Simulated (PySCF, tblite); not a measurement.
# GeAsH3: diradical character, part 4 of 4

tblite 0.8.0 and PySCF 2.14.0. Atoms count from 0. Earlier steps stand in the parts before.

## (19) Diradical character: TPSS/3-21G, grid 1, geometry of multiplicity 1

The job: settings as JSON, then the geometry in Å.

```
{"job": {"kind": "bs", "xc": "TPSS", "basis": "3-21G", "rks": true, "grid": 1, "x2c": false}, "charge": 0, "high_spin_multiplicity": 3}
As     2.254596    -0.053871    -0.043106
Ge    -0.158313     0.005515    -0.004161
H     -0.662772     1.451043    -0.195226
H     -0.684619    -0.526089     1.344927
H     -0.731650    -0.870794    -1.136803
```

With the program's defaults for keys left out, this is: TPSS/3-21G high-spin, broken-symmetry and restricted single points, gas phase.

The log of the run:

```text
high-spin state, multiplicity 3
final grid: 22168 points
cycle   1  E = -4293.6470202255  dE = -3.902e+00  |g| = 9.137e-02  |ddm| = 1.481e+00
cycle   2  E = -4293.6513220583  dE = -4.302e-03  |g| = 5.753e-02  |ddm| = 3.766e-01
cycle   3  E = -4293.6542844752  dE = -2.962e-03  |g| = 2.114e-02  |ddm| = 2.145e-01
cycle   4  E = -4293.6548213913  dE = -5.369e-04  |g| = 4.031e-03  |ddm| = 6.435e-02
cycle   5  E = -4293.6548381767  dE = -1.679e-05  |g| = 1.045e-03  |ddm| = 9.549e-03
cycle   6  E = -4293.6548396444  dE = -1.468e-06  |g| = 1.939e-04  |ddm| = 2.944e-03
cycle   7  E = -4293.6548397225  dE = -7.816e-08  |g| = 2.791e-05  |ddm| = 9.090e-04
cycle   8  E = -4293.6548397241  dE = -1.598e-09  |g| = 7.665e-06  |ddm| = 1.124e-04
converged SCF energy = -4293.6548397241

broken-symmetry state, M_S = 0, start: spins of the second site flipped
final grid: 22168 points
cycle   1  E = -4293.6398867056  dE = -1.644e-04  |g| = 2.868e-03  |ddm| = 4.377e-02
cycle   2  E = -4293.6398916472  dE = -4.942e-06  |g| = 2.389e-03  |ddm| = 1.337e-02
cycle   3  E = -4293.6398975163  dE = -5.869e-06  |g| = 7.809e-04  |ddm| = 8.198e-03
cycle   4  E = -4293.6398983474  dE = -8.311e-07  |g| = 1.990e-04  |ddm| = 2.304e-03
cycle   5  E = -4293.6398984020  dE = -5.460e-08  |g| = 4.198e-05  |ddm| = 6.169e-04
cycle   6  E = -4293.6398984040  dE = -1.969e-09  |g| = 5.161e-06  |ddm| = 1.001e-04
converged SCF energy = -4293.6398984040

<S^2> high spin = 2.0046, broken symmetry = 1.0003
E(HS) - E(BS) = -3279.24 cm-1
J_noodleman = 3279.24 cm-1
J_unprojected = 1639.62 cm-1
J_yamaguchi = 3264.97 cm-1

restricted closed-shell singlet
final grid: 22168 points
cycle   1  E = -4293.6024752561  dE = -8.616e-05  |g| = 5.424e-02  |ddm| = 2.131e+00
cycle   2  E = -4293.6013335901  dE =  1.142e-03  |g| = 7.191e-02  |ddm| = 2.150e+00
cycle   3  E = -4293.6036852777  dE = -2.352e-03  |g| = 2.761e-02  |ddm| = 1.147e-01
cycle   4  E = -4293.6032734604  dE =  4.118e-04  |g| = 3.838e-02  |ddm| = 2.145e+00
cycle   5  E = -4293.6034681427  dE = -1.947e-04  |g| = 3.305e-02  |ddm| = 2.561e-02
cycle   6  E = -4293.6033508187  dE =  1.173e-04  |g| = 3.776e-02  |ddm| = 2.144e+00
cycle   7  E = -4293.6033335701  dE =  1.725e-05  |g| = 3.818e-02  |ddm| = 1.445e-02
cycle   8  E = -4293.6033824597  dE = -4.889e-05  |g| = 3.697e-02  |ddm| = 6.560e-02
cycle   9  E = -4293.6034428527  dE = -6.039e-05  |g| = 3.382e-02  |ddm| = 2.144e+00
cycle  10  E = -4293.6029511604  dE =  4.917e-04  |g| = 4.550e-02  |ddm| = 1.181e-01
cycle  11  E = -4293.6036047217  dE = -6.536e-04  |g| = 3.060e-02  |ddm| = 2.137e+00
cycle  12  E = -4293.6035879891  dE =  1.673e-05  |g| = 3.103e-02  |ddm| = 4.677e-01
cycle  13  E = -4293.6036640437  dE = -7.605e-05  |g| = 2.805e-02  |ddm| = 1.639e+00
cycle  14  E = -4293.6035974545  dE =  6.659e-05  |g| = 3.064e-02  |ddm| = 1.826e+00
cycle  15  E = -4293.6035465876  dE =  5.087e-05  |g| = 3.232e-02  |ddm| = 2.697e-01
cycle  16  E = -4293.6033297922  dE =  2.168e-04  |g| = 3.801e-02  |ddm| = 9.968e-02
cycle  17  E = -4293.6027747782  dE =  5.550e-04  |g| = 4.926e-02  |ddm| = 2.144e+00
cycle  18  E = -4293.6023751389  dE =  3.996e-04  |g| = 5.653e-02  |ddm| = 4.861e-02
cycle  19  E = -4293.6025559901  dE = -1.809e-04  |g| = 5.333e-02  |ddm| = 5.597e-02
cycle  20  E = -4293.6033664326  dE = -8.104e-04  |g| = 3.608e-02  |ddm| = 4.958e-02
cycle  21  E = -4293.6027745211  dE =  5.919e-04  |g| = 4.986e-02  |ddm| = 2.144e+00
cycle  22  E = -4293.6026146874  dE =  1.598e-04  |g| = 5.280e-02  |ddm| = 1.222e-02
cycle  23  E = -4293.6035101431  dE = -8.955e-04  |g| = 3.321e-02  |ddm| = 7.984e-02
cycle  24  E = -4293.6035008172  dE =  9.326e-06  |g| = 3.353e-02  |ddm| = 1.132e-01
cycle  25  E = -4293.6029482897  dE =  5.525e-04  |g| = 4.578e-02  |ddm| = 2.144e+00
cycle  26  E = -4293.6027379195  dE =  2.104e-04  |g| = 4.996e-02  |ddm| = 1.209e-02
cycle  27  E = -4293.6025458142  dE =  1.921e-04  |g| = 5.351e-02  |ddm| = 1.045e-02
cycle  28  E = -4293.6028014431  dE = -2.556e-04  |g| = 4.874e-02  |ddm| = 1.360e-02
cycle  29  E = -4293.6027821325  dE =  1.931e-05  |g| = 4.912e-02  |ddm| = 2.877e-03
cycle  30  E = -4293.6028442611  dE = -6.213e-05  |g| = 4.790e-02  |ddm| = 8.595e-03
cycle  31  E = -4293.6025126804  dE =  3.316e-04  |g| = 5.457e-02  |ddm| = 2.144e+00
cycle  32  E = -4293.6032018436  dE = -6.892e-04  |g| = 4.100e-02  |ddm| = 4.093e-02
cycle  33  E = -4293.6032830856  dE = -8.124e-05  |g| = 3.913e-02  |ddm| = 4.996e-02
cycle  34  E = -4293.6033717848  dE = -8.870e-05  |g| = 3.593e-02  |ddm| = 2.144e+00
cycle  35  E = -4293.6036512768  dE = -2.795e-04  |g| = 2.894e-02  |ddm| = 2.145e+00
SCF not converged, last energy = -4293.6036512768
restart with level shift 0.3
final grid: 22168 points
cycle   1  E = -4293.6036567900  dE = -1.268e-03  |g| = 1.500e-02  |ddm| = 1.061e-01
cycle   2  E = -4293.6039491649  dE = -2.924e-04  |g| = 7.936e-03  |ddm| = 4.645e-02
cycle   3  E = -4293.6040418395  dE = -9.267e-05  |g| = 4.964e-03  |ddm| = 2.771e-02
cycle   4  E = -4293.6040787457  dE = -3.691e-05  |g| = 2.875e-03  |ddm| = 1.497e-02
cycle   5  E = -4293.6040926173  dE = -1.387e-05  |g| = 1.826e-03  |ddm| = 9.159e-03
cycle   6  E = -4293.6040980156  dE = -5.398e-06  |g| = 1.235e-03  |ddm| = 5.561e-03
cycle   7  E = -4293.6041003182  dE = -2.303e-06  |g| = 8.354e-04  |ddm| = 3.276e-03
cycle   8  E = -4293.6041013312  dE = -1.013e-06  |g| = 5.573e-04  |ddm| = 1.954e-03
cycle   9  E = -4293.6041017670  dE = -4.358e-07  |g| = 3.864e-04  |ddm| = 1.217e-03
cycle  10  E = -4293.6041019635  dE = -1.965e-07  |g| = 2.729e-04  |ddm| = 7.653e-04
cycle  11  E = -4293.6041020559  dE = -9.246e-08  |g| = 1.929e-04  |ddm| = 4.885e-04
cycle  12  E = -4293.6041021002  dE = -4.425e-08  |g| = 1.360e-04  |ddm| = 3.207e-04
cycle  13  E = -4293.6041021218  dE = -2.160e-08  |g| = 9.607e-05  |ddm| = 2.162e-04
cycle  14  E = -4293.6041021326  dE = -1.078e-08  |g| = 6.839e-05  |ddm| = 1.493e-04
cycle  15  E = -4293.6041021380  dE = -5.425e-09  |g| = 5.006e-05  |ddm| = 1.066e-04
level shift removed, Fock matrix diagonalised once more
converged SCF energy = -4293.6041021380
```

Run time: 12 s. Hardware: 1 thread of Arm Neoverse V1, shared host; peak memory 0.46 GiB.

J and the spin gap of this run are not to be taken as properties: the basis is very small.

In short:

| quantity | value |
| --- | --- |
| closed shell less high spin (no spin gap: the broken-symmetry state lies far lower) | 31.8 kcal/mol |

## (20) Diradical character (GeAsH₃ (quartet)): CASSCF and SC-NEVPT2/def2-TZVP, geometry of multiplicity 1

The job: settings as JSON, then the geometry in Å.

```
{"job": {"kind": "cas", "basis": "def2-TZVP", "active": "natural", "max": 8}, "charge": 0, "high_spin_multiplicity": 4}
As     2.254596    -0.053871    -0.043106
Ge    -0.158313     0.005515    -0.004161
H     -0.662772     1.451043    -0.195226
H     -0.684619    -0.526089     1.344927
H     -0.731650    -0.870794    -1.136803
```

Level: CASSCF and SC-NEVPT2/def2-TZVP spin states, gas phase.

The log of the run:

```text
RuntimeError: Electron number 68 and spin 3 are not consistent
Note mol.spin = 2S = Nalpha - Nbeta, not 2S+1
```

Hardware: 1 thread of Arm Neoverse V1, shared host.

**What went wrong.** Charge and multiplicity don't fit the number of electrons: an even count needs an odd multiplicity, and the reverse. Cure: mend the charge or the multiplicity.

## (21) The levels compared

J for H = −2J S1·S2; the gap is low spin less high spin (projected; unprojected where the broken-symmetry state collapsed; or NEVPT2):

| step | level | geometry | J (cm⁻¹) | gap (kcal/mol) | time |
| --- | --- | --- | --- | --- | --- |
| 5 | CASSCF and SC-NEVPT2/def2-TZVP (2,2) | geometry of multiplicity 3 | 3674 | 21.0 | 7.2 s |
| 6 | CASSCF and SC-NEVPT2/def2-TZVP (4,4) | geometry of multiplicity 3 | 3590 | 20.5 | 7 s |
| 7 | HF/def2-TZVP | geometry of multiplicity 3 | 3505 | 20.2 | 3.3 s |
| 8 | TPSS/def2-TZVP | geometry of multiplicity 3 | 2611 | 15.0 | 50 s |
| 9 | M06-2X/def2-TZVP | geometry of multiplicity 3 | 3201 | 18.4 | 18 s |
| 10 | CASSCF and SC-NEVPT2/def2-TZVP (2,2) | geometry of multiplicity 3 | 3662 | 20.9 | 12 s |
| 13 | CASSCF and SC-NEVPT2/def2-TZVP (2,2) | geometry of multiplicity 1 | 3673 | 21.0 | 7.1 s |
| 14 | CASSCF and SC-NEVPT2/def2-TZVP (4,4) | geometry of multiplicity 1 | 3587 | 20.5 | 6.6 s |
| 15 | HF/def2-TZVP | geometry of multiplicity 1 | 3504 | 20.2 | 3.2 s |
| 16 | TPSS/def2-TZVP | geometry of multiplicity 1 | 2609 | 15.0 | 49 s |
| 17 | M06-2X/def2-TZVP | geometry of multiplicity 1 | 3202 | 18.4 | 18 s |
| 18 | CASSCF and SC-NEVPT2/def2-TZVP (2,2) | geometry of multiplicity 1 | 3660 | 20.9 | 12 s |

CASSCF times leave out a start SCF that an earlier step had already made.

## (22) What came out

The summary covers parts 1 to 4.

```
                                                                                              quantity                                                                      value
                 J (CASSCF) (step 5, CASSCF and SC-NEVPT2/def2-TZVP (2,2), geometry of multiplicity 3)                                                                  4352 cm⁻¹
                 J (NEVPT2) (step 5, CASSCF and SC-NEVPT2/def2-TZVP (2,2), geometry of multiplicity 3)                                                                  3674 cm⁻¹
low less high spin (NEVPT2) (step 5, CASSCF and SC-NEVPT2/def2-TZVP (2,2), geometry of multiplicity 3)                                                              21.0 kcal/mol
         diradical index y0 (step 5, CASSCF and SC-NEVPT2/def2-TZVP (2,2), geometry of multiplicity 3)                                                                       1.00
                                                                        J (geometry of multiplicity 3)  2611 (TPSS/def2-TZVP) to 3674 cm⁻¹ (CASSCF and SC-NEVPT2/def2-TZVP (2,2))
                                                                        J (geometry of multiplicity 1)  2609 (TPSS/def2-TZVP) to 3673 cm⁻¹ (CASSCF and SC-NEVPT2/def2-TZVP (2,2))
                 relaxed multiplicity 1 less 3 (PBE0-D3(BJ)/def2-SVP, unprojected, ⟨S²⟩ 1.01 and 2.01)                                                               8.4 kcal/mol
                                                                                                  runs                                         2 failed, 0 ended on unsound input
```

The second-order spin-orbit part of D is doubtful here. Step 11 is set aside for J and the spin gap: the basis is very small. The levels (geometry of multiplicity 3) with a meaningful J put the high-spin state lower (ferromagnetic coupling), from 2611 to 3674 cm⁻¹. The levels (geometry of multiplicity 1) with a meaningful J put the high-spin state lower (ferromagnetic coupling), from 2609 to 3673 cm⁻¹.
